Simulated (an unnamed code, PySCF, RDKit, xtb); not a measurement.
# Solving C3H7In, step by step, part 2 of 2

Only the formula C3H7In is given. Aim: find the structure of lowest free energy at 400 K, then its properties.

xtb, the unnamed code and PySCF; isolated molecules.

### Step 11. c851b at CCSD(T)/def2-SVP

input.yaml

```yaml
crystal:
  periodic: [false, false, false]
  atoms:
    - symbol: C
      position_ang: [-0.046753, -0.734095, 0.677366]
    - symbol: C
      position_ang: [1.356381, -0.168104, 0.488570]
    - symbol: C
      position_ang: [1.649557, 1.074856, 1.326360]
    - symbol: In
      position_ang: [3.742019, 1.904931, 1.034274]
    - symbol: H
      position_ang: [-0.221183, -1.629150, 0.057560]
    - symbol: H
      position_ang: [-0.810857, 0.014042, 0.410675]
    - symbol: H
      position_ang: [-0.218545, -1.014504, 1.729291]
    - symbol: H
      position_ang: [1.504038, 0.053732, -0.585502]
    - symbol: H
      position_ang: [2.090042, -0.963866, 0.719124]
    - symbol: H
      position_ang: [1.509874, 0.852610, 2.402631]
    - symbol: H
      position_ang: [0.920957, 1.875521, 1.091118]
basis:
  gaussian: {orbitals: def2-SVP}
total_charge: 0
correlation: {method: ccsd_t, frozen_orbitals: {H: 0, C: 1, In: 4}}
```

Launch:

```console
dft run input.yaml --threads 2 --pin off --max-ram 4350MiB --events-out events.jsonl --progress --plain --runs-dir runs
```

The program printed, shortened:

```text
Warning: RAYON_NUM_THREADS=2 ignored (pool sized by the plan → 2); use --threads N
Functional definition: HF
  name "HF"
[...]
1146 factors; integrals over basis functions are off by at most 1.2e-3 eV
[...]
mean field -8348.17852940 eV, -306.7899023568 hartree, gradient 3.0e-6 eV, S^2 0.000000; 0 other end points of the search recorded, 0 dependent functions left out
7 core orbitals not correlated: weight in the atoms' cores, before any rotation towards them, 1.000 or more for the frozen orbitals, at most 0.000 for the correlated occupied ones
reference -8348.17852940 eV, -306.7899023568 hartree; 16, 16 occupied and 80, 80 virtual orbitals, 1146 factors
second order -13.77062830 eV of doubles, -0.00000000 eV of singles
cycle   1  -14.73312884 eV  change   -9.6e-1 eV  update   9.2e-2
[...]
cycle  10  -15.27047679 eV  change    8.0e-6 eV  update   2.0e-5
perturbative correction -0.48214625 eV, -0.0177185480 hartree
Total energy: -8363.93115245 eV, -307.3688005763 hartree
```

Run time: 8.4 s. Hardware: 2 threads of Arm Neoverse V2, shared host.

### Step 12. The ranking

Energies in kcal/mol from c981; G adds the thermal terms to the CCSD(T)/def2-SVP + MP2/def2-TZVPP - MP2/def2-SVP energy. The columns left of the relaxed level are at the tight-binding geometries.

```tsv
label	SMILES	spin	GFN2-xTB	HF/STO-3G	r2SCAN-D4/def2-SVP	PBE0-D3(BJ)/def2-SVP	HF/def2-SVP	MP2/def2-SVP	CCSD(T)/def2-SVP + MP2/def2-TZVPP - MP2/def2-SVP	G	share at equilibrium	T1
c981	CC[CH2][In]	singlet	0.0	0.0	0.0	0.0	0.0	0.0	0.0	0.0	61.2 %	0.009
c851b	CC[CH2][In]	singlet	1.0	-0.5	-0.1	0.1	-0.6	-0.3	0.1	0.5	33.0 %	0.009
c427a	C[CH](C)[In]	singlet	2.2	2.3	2.1	1.6	2.3	1.4	1.7	1.9	5.8 %	0.009
```

Lowest found: c981, `CC[CH2][In]`, a singlet of point group C1. Bond lengths: C1–C2 1.527 Å, C2–C3 1.523 Å, C1–In4 2.276 Å, C1–H5 1.107 Å, C3–H6 1.102 Å, C3–H7 1.101 Å, C3–H8 1.105 Å, C2–H9 1.106 Å, C1–H10 1.108 Å, C2–H11 1.107 Å. Some angles: C1–C2–C3 113.0°, C2–C1–In4 114.5°, C1–C2–H9 110.2°, C1–C2–H11 111.3°, C3–C2–H9 108.8°, C3–C2–H11 108.4°, C2–C1–H5 110.8°, C2–C1–H10 110.1°, In4–C1–H5 107.1°, In4–C1–H10 108.3°.

```xyz
11

C    -0.6053    0.2040    1.0883
C     0.0012   -0.9600    0.3086
C    -0.3152   -0.9092   -1.1804
In    0.1384    2.2570    0.4477
H    -0.3940    0.1048    2.1702
H    -1.4038   -0.9069   -1.3537
H     0.1072   -1.7669   -1.7268
H     0.0875    0.0059   -1.6519
H     1.0995   -0.9759    0.4401
H    -1.7091    0.1903    0.9961
H    -0.3449   -1.9336    0.7067
```

### Step 13. Density, orbitals and dipole (PBE0/def2-TZVPD)

input.yaml

```yaml
crystal:
  periodic: [false, false, false]
  atoms:
    - {symbol: C, position_ang: [-0.605297, 0.204003, 1.088275]}
    - {symbol: C, position_ang: [0.001249, -0.960016, 0.308579]}
    - {symbol: C, position_ang: [-0.315189, -0.909230, -1.180353]}
    - {symbol: In, position_ang: [0.138367, 2.257023, 0.447745]}
    - {symbol: H, position_ang: [-0.394036, 0.104790, 2.170228]}
    - {symbol: H, position_ang: [-1.403827, -0.906863, -1.353683]}
    - {symbol: H, position_ang: [0.107191, -1.766916, -1.726788]}
    - {symbol: H, position_ang: [0.087521, 0.005881, -1.651914]}
    - {symbol: H, position_ang: [1.099480, -0.975937, 0.440096]}
    - {symbol: H, position_ang: [-1.709083, 0.190268, 0.996064]}
    - {symbol: H, position_ang: [-0.344927, -1.933632, 0.706730]}
basis:
  gaussian:
    orbitals: def2-TZVPD
hamiltonian:
  xc: {name: PBE0}
output: {forces: true, orbitals: {seedname: orbitals}}
```

Launch:

```console
dft run input.yaml --threads 2 --pin off --max-ram 4350MiB --events-out events.jsonl --progress --plain --runs-dir runs
```

The program printed, shortened:

```text
Warning: RAYON_NUM_THREADS=2 ignored (pool sized by the plan → 2); use --threads N
[... 2 set-up lines as earlier in the session ...]
[...]
1392 factors; their error is unknown
[...]
mean field -8396.06467520 eV, -308.5496857567 hartree, gradient 9.7e-6 eV, S^2 0.000000; 0 other end points of the search recorded, 0 dependent functions left out
[...]
reference -8396.06471716 eV, -308.5496872985 hartree; 23, 23 occupied and 207, 207 virtual orbitals, 1392 factors
Total energy: -8396.06471716 eV, -308.5496872985 hartree
Atom 0 at    -0.605297     0.204003     1.088275 Å, force    -0.148251     0.060309     0.125270 eV/Å
Atom 1 at     0.001249    -0.960016     0.308579 Å, force     0.155720    -0.213927     0.113696 eV/Å
Atom 2 at    -0.315189    -0.909230    -1.180353 Å, force    -0.069677     0.039631    -0.227178 eV/Å
Atom 3 at     0.138367     2.257023     0.447745 Å, force    -0.048397    -0.132864     0.051623 eV/Å
Atom 4 at    -0.394036     0.104790     2.170228 Å, force    -0.035347     0.020971    -0.253374 eV/Å
Atom 5 at    -1.403827    -0.906863    -1.353683 Å, force     0.259964    -0.002518     0.053434 eV/Å
Atom 6 at     0.107191    -1.766916    -1.726788 Å, force    -0.096556     0.202761     0.148264 eV/Å
Atom 7 at     0.087521     0.005881    -1.651914 Å, force    -0.092881    -0.221700     0.115123 eV/Å
Atom 8 at     1.099480    -0.975937     0.440096 Å, force    -0.257824     0.017392    -0.035728 eV/Å
Atom 9 at    -1.709083     0.190268     0.996064 Å, force     0.260551     0.003045     0.007140 eV/Å
Atom 10 at    -0.344927    -1.933632     0.706730 Å, force     0.072698     0.226899    -0.098270 eV/Å
Dipole moment:    -0.011773     0.005919     0.020094 e Å
```

It took 6.9 s on 2 threads of Arm Neoverse V2, shared host.

### Step 14. Frequencies after a tight-binding relaxation (GFN2-xTB)

start.xyz

```xyz
11
c981
C     -0.605297     0.204003     1.088275
C      0.001249    -0.960016     0.308579
C     -0.315189    -0.909230    -1.180353
In     0.138367     2.257023     0.447745
H     -0.394036     0.104790     2.170228
H     -1.403827    -0.906863    -1.353683
H      0.107191    -1.766916    -1.726788
H      0.087521     0.005881    -1.651914
H      1.099480    -0.975937     0.440096
H     -1.709083     0.190268     0.996064
H     -0.344927    -1.933632     0.706730
```

Launch:

```console
xtb start.xyz --gfn 2 --ohess tight
```

The program printed, shortened:

```text
* xtb version 6.7.1
[...]
          :  # basis functions                  29          :
[...]
          :  # electrons                        22          :
[...]
          :  Hamiltonian                  GFN2-xTB          :
[...]
          :  net charge                          0          :
          :  unpaired electrons                  0          :
[...]
   *** convergence criteria satisfied after 11 iterations ***
[...]
   *** GEOMETRY OPTIMIZATION CONVERGED AFTER 15 ITERATIONS ***
[...]
   *** convergence criteria satisfied after 3 iterations ***
[...]
         ::                     SUMMARY                     ::
         :::::::::::::::::::::::::::::::::::::::::::::::::::::
         :: total energy             -11.193431056482 Eh    ::
         :: gradient norm              0.000069656055 Eh/a0 ::
         :: HOMO-LUMO gap              3.370683368163 eV    ::
         ::.................................................::
         :: SCC energy               -11.333595188875 Eh    ::
         :: -> isotropic ES            0.014410465088 Eh    ::
         :: -> anisotropic ES          0.006102905777 Eh    ::
         :: -> anisotropic XC          0.005236962517 Eh    ::
         :: -> dispersion             -0.006565444813 Eh    ::
         :: repulsion energy           0.140164132393 Eh    ::
         :: add. restraining           0.000000000000 Eh    ::
         :: total charge               0.000000000000 e     ::
         :::::::::::::::::::::::::::::::::::::::::::::::::::::
[...]
        11        2.0000           -0.2978457              -8.1048 (HOMO)
        12                         -0.1739754              -4.7341 (LUMO)
[...]
molecular dipole:
                 x           y           z       tot (Debye)
 q only:        0.322       1.247      -0.439
   full:        0.289       1.051      -0.398       2.950
molecular quadrupole (traceless):
[...]
          | TOTAL ENERGY              -11.193431056482 Eh   |
          | TOTAL ENTHALPY            -11.097307753913 Eh   |
          | TOTAL FREE ENERGY         -11.135741260945 Eh   |
          | GRADIENT NORM               0.000069652811 Eh/α |
[...]
```

### Step 15. Electronic excitations (TD-CAM-B3LYP/def2-SVPD)

An in-house driver calls PySCF's response routines at TD-CAM-B3LYP/def2-SVPD; it has no typed input.

The program printed:

```text
coarse grid: 40936 points
cycle   1  E = -307.8096467030  dE = -2.053e+01  |g| = 1.668e+00  |ddm| = 1.484e+01
cycle   2  E = -308.1509953404  dE = -3.413e-01  |g| = 1.349e+00  |ddm| = 9.005e+00
cycle   3  E = -308.4719620939  dE = -3.210e-01  |g| = 5.463e-02  |ddm| = 2.287e+00
cycle   4  E = -308.4728525912  dE = -8.905e-04  |g| = 3.677e-02  |ddm| = 2.686e-01
cycle   5  E = -308.4732355478  dE = -3.830e-04  |g| = 9.226e-03  |ddm| = 6.774e-02
cycle   6  E = -308.4732657293  dE = -3.018e-05  |g| = 1.867e-03  |ddm| = 2.427e-02
cycle   7  E = -308.4732676443  dE = -1.915e-06  |g| = 7.355e-04  |ddm| = 7.733e-03
final grid: 85272 points
cycle   8  E = -308.4732637606  dE = -2.574e-07  |g| = 6.777e-04  |ddm| = 5.038e-03
cycle   9  E = -308.4732638061  dE = -4.550e-08  |g| = 6.897e-04  |ddm| = 2.050e-03
cycle  10  E = -308.4732639337  dE = -1.277e-07  |g| = 7.245e-05  |ddm| = 9.141e-04
cycle  11  E = -308.4732639418  dE = -8.114e-09  |g| = 5.075e-05  |ddm| = 3.199e-04
cycle  12  E = -308.4732639457  dE = -3.883e-09  |g| = 6.579e-06  |ddm| = 3.186e-04
cycle  13  E = -308.4732639458  dE = -6.264e-11  |g| = 3.142e-06  |ddm| = 4.589e-05
converged SCF energy = -308.4732639458

Static polarisability (au): isotropic 88.466, principal 75.895 81.011 108.492

Singlet excitations
state   eV       nm        f      main configurations
  1   2.5108    493.8   0.03509   H->L 0.98
  2   2.5953    477.7   0.03567   H->L+1 0.98
  3   4.9269    251.6   0.00391   H->L+2 0.90
  4   5.4812    226.2   0.57293   H->L+3 0.86, H->L+2 0.08
  5   6.0122    206.2   0.02212   H->L+6 0.50, H->L+5 0.29, H->L+4 0.14
  6   6.0955    203.4   0.02117   H->L+6 0.37, H->L+7 0.27, H->L+5 0.23
  7   6.2389    198.7   0.03335   H->L+7 0.50, H->L+5 0.30
  8   6.3600    194.9   0.07258   H->L+4 0.37, H->L+8 0.27, H->L+7 0.13

Triplet excitations (Tamm-Dancoff, eV): 1.8407 1.9196 4.4402
```

The roots found:

```tsv
excited state	energy (eV)	strength
1	2.511	0.0351
2	2.595	0.0357
3	4.927	0.0039
4	5.481	0.5729
5	6.012	0.0221
6	6.096	0.0212
7	6.239	0.0333
8	6.360	0.0726
```

### Step 16. The cation at the same geometry (PBE0/def2-TZVPD)

input.yaml: that of step 13 with these lines changed.

```diff
@@ -1 +1,4 @@
+basis:
+  gaussian:
+    orbitals: def2-TZVPD
 crystal:
@@ -14,7 +17,7 @@
     - {symbol: H, position_ang: [-0.344927, -1.933632, 0.706730]}
-basis:
-  gaussian:
-    orbitals: def2-TZVPD
+total_charge: 1
+magnetization:
+  spin_polarized: true
+  initial_magnetization: 1
 hamiltonian:
-  xc: {name: PBE0}
-output: {forces: true, orbitals: {seedname: orbitals}}
+  xc: pbe0
```

Launch:

```console
dft run input.yaml --threads 2 --pin off --max-ram 4350MiB --events-out events.jsonl --progress --plain --runs-dir runs
```

The program printed:

```text
Warning: RAYON_NUM_THREADS=2 ignored (pool sized by the plan → 2); use --threads N
[... 2 set-up lines as earlier in the session ...]
  parameter a = 0.25
  parameter kappa = 0.804
  parameter beta = 0.06672455060314922
  exchange = (1 - a)*pbe_x(kappa = kappa, mu = beta*pi^2/3) + a*exact_x
  correlation = pbe_c(beta = beta)
1392 factors; their error is unknown
mean field evaluation 1: about -8362.7230 eV, gradient 7.0e1 eV
mean field evaluation 2: about -8144.6053 eV, gradient 1.6e2 eV
mean field evaluation 4: about -8388.4047 eV, gradient 1.1e1 eV
mean field evaluation 8: about -8389.0479 eV, gradient 3.1e-1 eV
mean field evaluation 16: about -8389.0661 eV, gradient 5.9e-3 eV
mean field -8389.06605826 eV, -308.2924913279 hartree, gradient 4.5e-5 eV, S^2 0.760701; 0 other end points of the search recorded, 0 dependent functions left out
reference -8389.06609314 eV, -308.2924926095 hartree; 23, 22 occupied and 207, 208 virtual orbitals, 1392 factors
Total energy: -8389.06609314 eV, -308.2924926095 hartree
```

Wall time 9.6 s (2 threads of Arm Neoverse V2, shared host); peak memory 0.75 GiB.

Difference from the parent: 7.00 eV.

### Step 17. The anion at the same geometry (PBE0/def2-TZVPD)

input.yaml: that of step 16 with these lines changed.

```diff
@@ -1,4 +1 @@
-basis:
-  gaussian:
-    orbitals: def2-TZVPD
 crystal:
@@ -17,7 +14,7 @@
     - {symbol: H, position_ang: [-0.344927, -1.933632, 0.706730]}
-total_charge: 1
-magnetization:
-  spin_polarized: true
-  initial_magnetization: 1
-hamiltonian:
-  xc: pbe0
+basis:
+  gaussian: {orbitals: def2-TZVPD}
+total_charge: -1
+magnetization: {spin_polarized: true, initial_magnetization: 1}
+hamiltonian: {xc: pbe0}
+scf: {lower_state_search: "off"}
```

Launch:

```console
dft run input.yaml --threads 2 --pin off --max-ram 4350MiB --events-out events.jsonl --progress --plain --runs-dir runs
```

The program printed, shortened:

```text
Warning: RAYON_NUM_THREADS=2 ignored (pool sized by the plan → 2); use --threads N
[... 2 set-up lines as earlier in the session ...]
[...]
1392 factors; their error is unknown
[...]
mean field -8396.17826276 eV, -308.5538600225 hartree, gradient 2.1e-6 eV, S^2 0.755220; 0 other end points of the search recorded, 0 dependent functions left out
reference -8396.17830782 eV, -308.5538616783 hartree; 24, 23 occupied and 206, 207 virtual orbitals, 1392 factors
Total energy: -8396.17830782 eV, -308.5538616783 hartree
Checks for a lower state left out: stability, starts, cluster_reference, orbital_swaps, neighbouring_geometries, increment
```

Wall time 9.3 s (2 threads of Arm Neoverse V2, shared host); peak memory 0.74 GiB.

Parent less the species with the added electron: 0.11 eV.

### Step 18. The triplet at the same geometry (PBE0/def2-TZVPD)

input.yaml

```yaml
crystal:
  periodic: [false, false, false]
  atoms:
    - symbol: C
      position_ang: [-0.605297, 0.204003, 1.088275]
    - symbol: C
      position_ang: [0.001249, -0.960016, 0.308579]
    - symbol: C
      position_ang: [-0.315189, -0.909230, -1.180353]
    - symbol: In
      position_ang: [0.138367, 2.257023, 0.447745]
    - symbol: H
      position_ang: [-0.394036, 0.104790, 2.170228]
    - symbol: H
      position_ang: [-1.403827, -0.906863, -1.353683]
    - symbol: H
      position_ang: [0.107191, -1.766916, -1.726788]
    - symbol: H
      position_ang: [0.087521, 0.005881, -1.651914]
    - symbol: H
      position_ang: [1.099480, -0.975937, 0.440096]
    - symbol: H
      position_ang: [-1.709083, 0.190268, 0.996064]
    - symbol: H
      position_ang: [-0.344927, -1.933632, 0.706730]
basis:
  gaussian:
    orbitals: def2-TZVPD
magnetization:
  spin_polarized: true
  initial_magnetization: 2
hamiltonian:
  xc: {name: PBE0}
```

Launch:

```console
dft run input.yaml --threads 2 --pin off --max-ram 4350MiB --events-out events.jsonl --progress --plain --runs-dir runs
```

The program printed, shortened:

```text
Warning: RAYON_NUM_THREADS=2 ignored (pool sized by the plan → 2); use --threads N
[... 7 set-up lines as earlier in the session ...]
1392 factors; their error is unknown
mean field evaluation 1: about -8379.8242 eV, gradient 5.2e1 eV
mean field evaluation 2: about -8291.4053 eV, gradient 1.2e2 eV
mean field evaluation 4: about -8393.9657 eV, gradient 7.2e0 eV
mean field evaluation 8: about -8394.2091 eV, gradient 2.7e-1 eV
mean field evaluation 16: about -8394.2427 eV, gradient 8.8e-2 eV
mean field evaluation 32: about -8394.2197 eV, gradient 1.4e-1 eV
mean field -8394.24807607 eV, -308.4829269700 hartree, gradient 5.8e-6 eV, S^2 2.009014; 3 other end points of the search recorded, 0 dependent functions left out
reference -8394.24812328 eV, -308.4829287049 hartree; 24, 22 occupied and 206, 208 virtual orbitals, 1392 factors
Total energy: -8394.24812328 eV, -308.4829287049 hartree
```

It took 37 s on 2 threads of Arm Neoverse V2, shared host; peak memory 1.1 GiB.

It lies 1.82 eV above the singlet.

### Step 19. Summary of results

This closing draws on all 2 parts.

```
                                                       quantity                                                                    value
                                         lowest structure found                                                 CC[CH2][In], singlet, C1
                                                  next finalist                           CC[CH2][In], singlet, 0.5 kcal/mol higher in G
                      share at equilibrium, among the finalists                                                                   61.2 %
                                                         funnel  62 starts, 36 minima at GFN2-xTB, 7 screening runs, 3 relaxed, 3 ranked
harmonic wavenumbers, lowest and highest (PBE0-D3(BJ)/def2-SVP)                                                         80 and 3143 cm⁻¹
                            rotational constants, same geometry                                            0.3425, 0.05739, 0.05183 cm⁻¹
                                dipole moment (PBE0/def2-TZVPD)                                                                   0.12 D
                                  HOMO energy (PBE0/def2-TZVPD)                                                                 -5.16 eV
                                  LUMO energy (PBE0/def2-TZVPD)                                                                 -1.53 eV
                                HOMO–LUMO gap (PBE0/def2-TZVPD)                                                                  3.63 eV
                     lowest excitation (TD-CAM-B3LYP/def2-SVPD)                                                      2.51 eV (f = 0.035)
                   strongest of the states computed, same level                                                      5.48 eV (f = 0.573)
            lowest triplet excitation, same level, Tamm-Dancoff                                                                  1.84 eV
                                     vertical ionisation energy                                                                  7.00 eV
                                     vertical electron affinity                                                                  0.11 eV
                                  vertical triplet less singlet                                                                 +1.82 eV
```

In words: `CC[CH2][In]` comes out lowest. The next finalist is drawn with the same bonds. At 0.5 kcal/mol the two aren't resolved. GFN2-xTB, HF/STO-3G, r2SCAN-D4/def2-SVP, PBE0-D3(BJ)/def2-SVP, HF/def2-SVP and MP2/def2-SVP already put its bonding pattern lowest among the structures in one piece. Spin-orbit coupling, which matters for elements this heavy, is left out. The search is not exhaustive (a finite list of starts, one conformer a finalist), so a lower isomer can't be ruled out. Patterns outside the rules of the enumeration were met only by chance.
